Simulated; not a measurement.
# LaGa₂: a line through a two-coordinate scan

How does the energy of LaGa₂ (P6/mmm, No. 191; 9 atoms in the cell) vary with opening across the cut, at slide along a1 + a2 (7.402 Å) = 0.000?

Program: an electronic-structure code. Level of theory: DFT PBEsol, scalar-relativistic, plane waves, PAW. These are calculated values, not measurements.

17 further runs of the same task are left out: 1 that didn't finish, 16 set aside as unsound or not needed.

## 1. The starting structure

The structure is hexagonal, space group P6/mmm (No. 191). Conventional cell: a = 4.273 Å, b = 4.273 Å, c = 4.380 Å, α = 90.00°, β = 90.00°, γ = 120.00°. La (site symmetry 6/mmm) has 12 Ga at 3.30 Å as nearest neighbours. Around Ga (site symmetry -6m2) lie 3 Ga at 2.47 Å.

As a file:

```
La Ga
1.0
     4.27326    0.00000    0.00000
    -2.13663    3.70076    0.00000
     0.00000    0.00000    4.37989
La Ga
1 2
Direct
  0.00000 0.00000 0.00000
  0.33333 0.66667 0.50000
  0.66667 0.33333 0.50000
```

It is the result of an earlier relaxation at this level (volume 23.09 Å³/atom; gap on the mesh: none (metal)).

## 2. Plan of the line

Rigid slide and opening across a plane, one cut a cell; the plane is (0 0 1) of the conventional cell, and the faces at the cut hold La and Ga.

The axes are (1) slide along a1 + a2 (7.402 Å): 12 values from 0.000 to 0.917, periodic; (2) opening across the cut: 7 values from −0.3 to 3.2 Å.

Nothing else is relaxed (rigid halves). Energies count from the perfect crystal. Points are written as (first, second).

## 3. The run at (0.000, −0.3 Å)

input.yaml

```yaml
crystal:
  lattice:
    - [-4.2732645375, 0.0, 0.0]
    - [-2.1366322688, -3.7007556466, 0.0]
    - [0.0, 0.0, 12.8396723144]
  atoms:
    - { symbol: La, position: [0.0, 0.0, 0.9380676027] }
    - { symbol: La, position: [0.0, 0.0, 0.2558242145] }
    - { symbol: La, position: [0.0, 0.0, 0.5969459086] }
    - { symbol: Ga, position: [0.3333333333, 0.3333333333, 0.0852633674] }
    - { symbol: Ga, position: [0.3333333333, 0.3333333333, 0.4263850615] }
    - { symbol: Ga, position: [0.3333333333, 0.3333333333, 0.7675067556] }
    - { symbol: Ga, position: [0.6666666667, 0.6666666667, 0.0852633674] }
    - { symbol: Ga, position: [0.6666666667, 0.6666666667, 0.4263850615] }
    - { symbol: Ga, position: [0.6666666667, 0.6666666667, 0.7675067556] }
basis:
  ecutwfc: 420
kpoints:
  mp_grid: { grid: [10, 10, 3] }
hamiltonian:
  xc: pbesol
scf:
  occupations: { method: gaussian, width: 0.15 }
output:
  forces: true
  stress: true
  eigenvalues: true
```

Launch:

```
$ dft run input.yaml --threads 4 --pin off --max-ram 10240MiB --backend cpu --events-out ev --progress --plain --runs-dir out
```

Log, cut to the lines that bear on the results:

```text
Warning: RAYON_NUM_THREADS=4 ignored (pool sized by the plan → 4); use --threads N
[...]
Pseudopotentials: kind: paw
Pseudopotential: La, paw, valence charge 11, recommended cutoff 420 eV (normal), La.paw
Pseudopotential: Ga, paw, valence charge 13, recommended cutoff 420 eV (normal), Ga.paw
Functional definition: PBEsol
[...]
Crystal: 9 atoms, lattice volume = 203.051 Å³
Basis set: ecut = 420 eV, 3973 PW (Γ), exchange–correlation on 60×60×180 points (8 copies of the dense FFT grid, shifted against one another)
Bands: 67, of which v1, the nominal top of the filled ones, is band 56 counted from 1 (55 counted from 0)
Symmetry: 12 space group operations
Space group: P6mm (ITA 183), of the structure as read, at distance tolerance 5.9e-5 Å
k-points: 28 of 300 (time reversal used)
[...]
SCF iter   1: F=—  HF=-40949.376172 eV  |F-HF|=—  |Δ(HF+E_count)|=         —  Δρ=3.43e-3  dr2=8.87e-2  ethr=1.77e-3  ⟨swp⟩=5.8  Hψ=7814  notcnv=0
[...]
SCF iter   9: F=-40949.364514 eV  HF=-40949.364514 eV  |F-HF|=8.86e-9  |Δ(HF+E_count)|=   2.82e-8  Δρ=1.91e-6  dr2=1.57e-8  ethr=9.01e-11  ⟨swp⟩=4.0  Hψ=6237  notcnv=0
[...]
SCF converged after 9 iterations
Free energy (F): -40949.364514 eV
[...]
E sigma→0 (E₀):  -40949.336251 eV
Entropy (-TS):   -0.056527 eV (-6.281 meV/atom)
Fermi energy:    10.976788 eV
[...]
--- Forces (eV/Å), atoms counted from 1 ---
  atom   1  La    -0.00000000     0.00000000    -1.20055971
  atom   2  La     0.00000000     0.00000000     0.48859904
  atom   3  La     0.00000000     0.00000000     0.09732007
  atom   4  Ga    -0.00000000     0.00000000     0.43056901
  atom   5  Ga    -0.00000000     0.00000000    -0.04903613
  atom   6  Ga    -0.00000000     0.00000000    -0.07420595
  atom   7  Ga     0.00000000    -0.00000000     0.43056901
  atom   8  Ga     0.00000000    -0.00000000    -0.04903613
[...]
--- Stress (GPa, compression-positive) ---
        1.329865      -0.000000      -0.000000
       -0.000000       1.329865       0.000000
       -0.000000       0.000000       2.588337
  P = ⅓ Tr σ = 1.7494 GPa (17.494 kbar)
--- Band table (eV; the first three rows and the last of 28) ---
[...]
```

Wall time 11 s (4 threads of Arm Neoverse V2, shared host); peak memory 0.73 GiB.

That is 183 mJ/m² from the zero.

## 4. Grid point (0.000, 0.3 Å)

input.yaml

```yaml
crystal:
  lattice:
    - [-4.2732645375, 0.0, 0.0]
    - [-2.1366322688, -3.7007556466, 0.0]
    - [0.0, 0.0, 13.4396723144]
  atoms:
    - { symbol: La, position: [0.0, 0.0, 0.8961885636] }
    - { symbol: La, position: [0.0, 0.0, 0.2444032122] }
    - { symbol: La, position: [0.0, 0.0, 0.5702958879] }
    - { symbol: Ga, position: [0.3333333333, 0.3333333333, 0.0814568743] }
    - { symbol: Ga, position: [0.3333333333, 0.3333333333, 0.40734955] }
    - { symbol: Ga, position: [0.3333333333, 0.3333333333, 0.7332422258] }
    - { symbol: Ga, position: [0.6666666667, 0.6666666667, 0.0814568743] }
    - { symbol: Ga, position: [0.6666666667, 0.6666666667, 0.40734955] }
    - { symbol: Ga, position: [0.6666666667, 0.6666666667, 0.7332422258] }
basis:
  ecutwfc: 420
kpoints:
  mp_grid: { grid: [10, 10, 3] }
hamiltonian:
  xc: pbesol
scf:
  occupations: { method: gaussian, width: 0.15 }
output:
  forces: true
  stress: true
  eigenvalues: true
  write_density: true
  write_potential: true
  elf: true
  volumetric_format: npy
```

Launch:

```
$ dft run input.yaml --threads 4 --pin off --max-ram 10240MiB --backend cpu --events-out ev --progress --plain --runs-dir out
```

Log, cut to the lines that bear on the results:

```text
[...]
SCF converged after 9 iterations
Free energy (F): -40949.412145 eV
[...]
E sigma→0 (E₀):  -40949.383589 eV
Entropy (-TS):   -0.057113 eV (-6.346 meV/atom)
Fermi energy:    10.407102 eV
[...]
--- Forces (eV/Å), atoms counted from 1 ---
  atom   1  La     0.00000000     0.00000000     0.68572925
  atom   2  La    -0.00000000     0.00000000    -0.27448960
  atom   3  La    -0.00000000    -0.00000000    -0.03030779
  atom   4  Ga    -0.00000000     0.00000000    -0.27140907
  atom   5  Ga    -0.00000000     0.00000000     0.01342972
  atom   6  Ga    -0.00000000     0.00000000     0.06752041
  atom   7  Ga     0.00000000    -0.00000000    -0.27140907
  atom   8  Ga     0.00000000    -0.00000000     0.01342972
[...]
--- Stress (GPa, compression-positive) ---
       -0.604228       0.000000      -0.000000
       -0.000000      -0.604228       0.000000
       -0.000000       0.000000      -2.131598
  P = ⅓ Tr σ = -1.1134 GPa (-11.134 kbar)
--- Band table (eV; the first three rows and the last of 28) ---
[...]
```

Run time: 16 s. Hardware: 4 threads of Arm Neoverse V2, shared host; peak memory 0.76 GiB.

Density in a lattice plane of the grid's cell (edges 4.27 and 13.44 Å, at 0.000 of the third edge), which holds La.

Ten even steps from ' ' (0.05 e/Å³) to '@' (1.65 e/Å³):
```
%%**..      ..**
##@@--      --@@
@@##..      ..##
..              
      ......    
      ......    
--::          ::
@@@@::      ::@@
%%@@--      --@@
++--          --
      ......    
      ..::..    
        ..      
%%++..      ..++
##@@--      --@@
@@##..      ..##
..              
      ......    
      ......    
                
```
Columns run along the first of these edges and rows up along the second, over one cell in 8 and 20 even steps from the bottom left corner. Atoms in the plane (fractional): La at (0.00, 0.90), La at (0.00, 0.24), La at (0.00, 0.57).

ELF in the same plane.

Ten even steps from '0' (0.02) to '9' (0.83):
```
99413149
07801087
99414149
32156512
01466641
01366631
85146415
49612169
18701078
98135318
00366630
12466642
11256521
99324239
07801087
89513159
42156512
01466641
01466641
11156511
```
Columns run along the first of these edges and rows up along the second, over one cell in 8 and 20 even steps from the bottom left corner. Atoms in the plane (fractional): La at (0.00, 0.90), La at (0.00, 0.24), La at (0.00, 0.57).

Both are smooth fields of the valence electrons: close to the nuclei they are not physical.

Maxima of ELF outside the ion cores: 0.59 between the atoms, 1.4 Å from Ga; 0.57 beside Ga, off the lines to its neighbours, 1.4 Å from Ga.

Energy on the map's scale: 135 mJ/m².

## 5. Point (0.000, 0.7 Å)

input.yaml

```yaml
crystal:
  lattice:
    - [-4.2732645375, 0.0, 0.0]
    - [-2.1366322688, -3.7007556466, 0.0]
    - [0.0, 0.0, 13.8396723144]
  atoms:
    - { symbol: La, position: [0.0, 0.0, 0.8702865468] }
    - { symbol: La, position: [0.0, 0.0, 0.2373393683] }
    - { symbol: La, position: [0.0, 0.0, 0.5538129575] }
    - { symbol: Ga, position: [0.3333333333, 0.3333333333, 0.0791025736] }
    - { symbol: Ga, position: [0.3333333333, 0.3333333333, 0.3955761629] }
    - { symbol: Ga, position: [0.3333333333, 0.3333333333, 0.7120497521] }
    - { symbol: Ga, position: [0.6666666667, 0.6666666667, 0.0791025736] }
    - { symbol: Ga, position: [0.6666666667, 0.6666666667, 0.3955761629] }
    - { symbol: Ga, position: [0.6666666667, 0.6666666667, 0.7120497521] }
basis:
  ecutwfc: 420
kpoints:
  mp_grid: { grid: [10, 10, 3] }
hamiltonian:
  xc: pbesol
scf:
  occupations: { method: gaussian, width: 0.15 }
output:
  forces: true
  stress: true
  eigenvalues: true
```

Launch:

```
$ dft run input.yaml --threads 4 --pin off --max-ram 10240MiB --backend cpu --events-out ev --progress --plain --runs-dir out
```

Log, cut to the lines that bear on the results:

```text
Warning: RAYON_NUM_THREADS=4 ignored (pool sized by the plan → 4); use --threads N
[...]
[... 4 set-up lines as earlier in the session ...]
[...]
Crystal: 9 atoms, lattice volume = 218.865 Å³
Basis set: ecut = 420 eV, 4253 PW (Γ), exchange–correlation on 60×60×192 points (8 copies of the dense FFT grid, shifted against one another)
Bands: 67, of which v1, the nominal top of the filled ones, is band 56 counted from 1 (55 counted from 0)
[... 1 set-up line as earlier in the session ...]
Space group: P6mm (ITA 183), of the structure as read, at distance tolerance 6.0e-5 Å
k-points: 28 of 300 (time reversal used)
[...]
SCF converged after 9 iterations
Free energy (F): -40948.984291 eV
[...]
E sigma→0 (E₀):  -40948.953312 eV
Entropy (-TS):   -0.061957 eV (-6.884 meV/atom)
Fermi energy:    10.060703 eV
[...]
--- Forces (eV/Å), atoms counted from 1 ---
  atom   1  La    -0.00000000     0.00000000     0.93690232
  atom   2  La     0.00000000    -0.00000000    -0.39912015
  atom   3  La    -0.00000000    -0.00000000    -0.03004663
  atom   4  Ga     0.00000000    -0.00000000    -0.41518337
  atom   5  Ga     0.00000000     0.00000000     0.00790473
  atom   6  Ga     0.00000000     0.00000000     0.15340949
  atom   7  Ga    -0.00000000     0.00000000    -0.41518337
  atom   8  Ga     0.00000000    -0.00000000     0.00790473
[...]
--- Stress (GPa, compression-positive) ---
       -0.893245      -0.000000       0.000000
       -0.000000      -0.893245       0.000000
        0.000000       0.000000      -3.769209
  P = ⅓ Tr σ = -1.8519 GPa (-18.519 kbar)
--- Band table (eV; the first three rows and the last of 28) ---
[...]
```

Run time: 11 s. Hardware: 4 threads of Arm Neoverse V2, shared host; peak memory 0.77 GiB.

On the map this point reads 568 mJ/m².

(Part 1 of 2 ends here.)
